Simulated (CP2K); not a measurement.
# HgCl2 (SMILES [Cl][Hg][Cl]): GFN2-xTB

Aim: the energy difference between two shapes of HgCl2 at GFN2-xTB, from 2 runs. 

The calculation is run with CP2K 2026.2.

4 further runs of the same task are left out: 3 that didn't finish, 1 set aside as unsound or not needed.

## Step 1: Starting point

HgCl2: 3 atoms, total charge 0, spin state singlet. SMILES: `[Cl][Hg][Cl]`. Geometry: a GFN2-xTB relaxation, a rough one for these elements and not checked as a minimum.

Bond lengths: Hg1–Cl2 2.300 Å, Hg1–Cl3 2.303 Å. Angles: Cl2–Hg1–Cl3 179.5°.

## Step 2: A single-point energy at GFN2-xTB

The input, job.inp:

```
&GLOBAL
   PROJECT job
   RUN_TYPE ENERGY
   PRINT_LEVEL MEDIUM
&END GLOBAL

&FORCE_EVAL
   METHOD QUICKSTEP
   &DFT
      &QS
         METHOD XTB
         EPS_DEFAULT 1.0E-10
         &XTB
            GFN_TYPE TBLITE
            &TBLITE
               METHOD GFN2
            &END TBLITE
            CHECK_ATOMIC_CHARGES F
         &END XTB
      &END QS
      &POISSON
         PERIODIC NONE
         POISSON_SOLVER ANALYTIC
      &END POISSON
      &SCF
         SCF_GUESS ATOMIC
         EPS_SCF 1.0E-07
         MAX_SCF 150
         ADDED_MOS 4
         &DIAGONALIZATION
            ALGORITHM STANDARD
         &END DIAGONALIZATION
         &MIXING
            METHOD DIRECT_P_MIXING
            ALPHA 0.4
         &END MIXING
         &SMEAR ON
            METHOD FERMI_DIRAC
            ELECTRONIC_TEMPERATURE [K] 300
         &END SMEAR
      &END SCF
      &PRINT
         &MOMENTS
            PERIODIC F
            REFERENCE COM
            MAX_MOMENT 1
         &END MOMENTS
         &MO ON
            ENERGIES T
            OCCUPATION_NUMBERS T
            NDIGITS 6
            &EACH
               QS_SCF 0
            &END EACH
            ADD_LAST NUMERIC
         &END MO
         &HIRSHFELD OFF
         &END HIRSHFELD
      &END PRINT
   &END DFT
   &SUBSYS
      &CELL
         ABC 16 16 20.6
         PERIODIC NONE
      &END CELL
      &COORD
         Hg    -0.006080    -0.003510     0.000820
         Cl    -0.014700    -0.020320     2.301100
         Cl     0.020780     0.023830    -2.301920
      &END COORD
      &TOPOLOGY
         &CENTER_COORDINATES
         &END CENTER_COORDINATES
      &END TOPOLOGY
   &END SUBSYS
&END FORCE_EVAL
```

The run is started by

```console
OMP_NUM_THREADS=1 cp2k.psmp job.inp > job.out
```

What it wrote:

```text
CP2K| version string:                                       CP2K version 2026.2
[...]
 GLOBAL| Method name                                                        CP2K
[...]
 GLOBAL| Run type                                                         ENERGY
[...]
                             - Atoms:                                          3
[...]
                             - Spherical basis functions:                     22
[...]
 Number of electrons:                                                         16
[...]
  *** SCF run converged in    15 steps ***
[...]
  Fermi energy:                                                -0.34116091594066
[...]
 TB_DIPOLE| Moment [Debye]         -0.01304961      -0.00756693       0.00824047
 TB_DIPOLE| Derivative [a.u.]       0.00000000       0.00000000       0.00000000
[...]
 ENERGY| Total FORCE_EVAL ( QS ) energy [hartree]             -9.935429076083114
[...]
```

Run time: 1.4 s. Hardware: 1 thread of Intel Xeon Platinum 8259CL at 2.50GHz (Skylake/Cascade Lake), shared host; peak memory 0.19 GiB.

## Step 3: The distorted shape, same level

The input, calc.inp:

```
&global
   project_name calc
   run_type ENERGY
   print_level MEDIUM
&end global

&force_eval
   method Quickstep
   &dft
      charge 0
      multiplicity 1
      &qs
         method XTB
         eps_default 1.0E-10
         &xtb
            gfn_type TBLITE
            &tblite
               method GFN2
            &end tblite
            check_atomic_charges F
         &end xtb
      &end qs
      &poisson
         periodic NONE
         poisson_solver ANALYTIC
      &end poisson
      &scf
         scf_guess ATOMIC
         eps_scf 1.0E-07
         max_scf 150
         added_mos 4
         &diagonalization
            algorithm STANDARD
         &end diagonalization
         &mixing
            method DIRECT_P_MIXING
            alpha 0.4
         &end mixing
         &smear ON
            method FERMI_DIRAC
            electronic_temperature [K] 300
         &end smear
      &end scf
      &print
         &moments
            periodic F
            reference COM
            max_moment 1
         &end moments
         &mo ON
            energies T
            occupation_numbers T
            ndigits 6
            &each
               qs_scf 0
            &end each
            add_last NUMERIC
         &end mo
         &hirshfeld OFF
         &end hirshfeld
      &end print
   &end dft
   &subsys
      ! vacuum box
      &cell
         abc [angstrom] 16 16.2 20.5
         periodic NONE
      &end cell
      &coord
         Hg     0.004336     0.075913    -0.023191
         Cl     0.035678    -0.098293     2.263411
         Cl     0.044418    -0.057892    -2.257374
      &end coord
      &topology
         &center_coordinates
         &end center_coordinates
      &end topology
   &end subsys
&end force_eval
```

The run is started by

```console
OMP_NUM_THREADS=1 cp2k.psmp calc.inp > calc.out
```

What it wrote:

```text
CP2K| version string:                                       CP2K version 2026.2
[...]
 GLOBAL| Method name                                                        CP2K
[...]
 GLOBAL| Run type                                                         ENERGY
[...]
                             - Atoms:                                          3
[...]
                             - Spherical basis functions:                     22
[...]
 Number of electrons:                                                         16
[...]
  *** SCF run converged in    16 steps ***
[...]
  Fermi energy:                                                -0.33326467848676
[...]
 TB_DIPOLE| Moment [Debye]         -0.05223172       0.22746883      -0.16721976
 TB_DIPOLE| Derivative [a.u.]       0.00000000       0.00000000       0.00000000
[...]
 ENERGY| Total FORCE_EVAL ( QS ) energy [hartree]             -9.934952319836292
[...]
```

Run time: 1.4 s. Hardware: 1 thread of Intel Xeon Platinum 8259CL at 2.50GHz (Skylake/Cascade Lake), shared host; peak memory 0.19 GiB.

## Step 4: Outcome

Level: GFN2-xTB.

```
                                                  quantity        value
                                 first shape: total energy  -9.93543 Eh
    first shape: dipole moment (from atomic charges alone)       0.02 D
                                  first shape: HOMO energy    -12.33 eV
                                  first shape: LUMO energy     -8.39 eV
                                first shape: HOMO–LUMO gap      3.94 eV
                             distorted shape: total energy  -9.93495 Eh
distorted shape: dipole moment (from atomic charges alone)       0.29 D
                              distorted shape: HOMO energy    -12.36 eV
                              distorted shape: LUMO energy     -8.17 eV
                            distorted shape: HOMO–LUMO gap      4.18 eV
                    energy change with the atoms displaced     0.013 eV
```

**Reading.** With the atoms displaced the energy rises by 0.01 eV (0.3 kcal/mol). The dipole (distorted shape) comes from point charges on the atoms alone, without atomic dipoles, so it is partial.
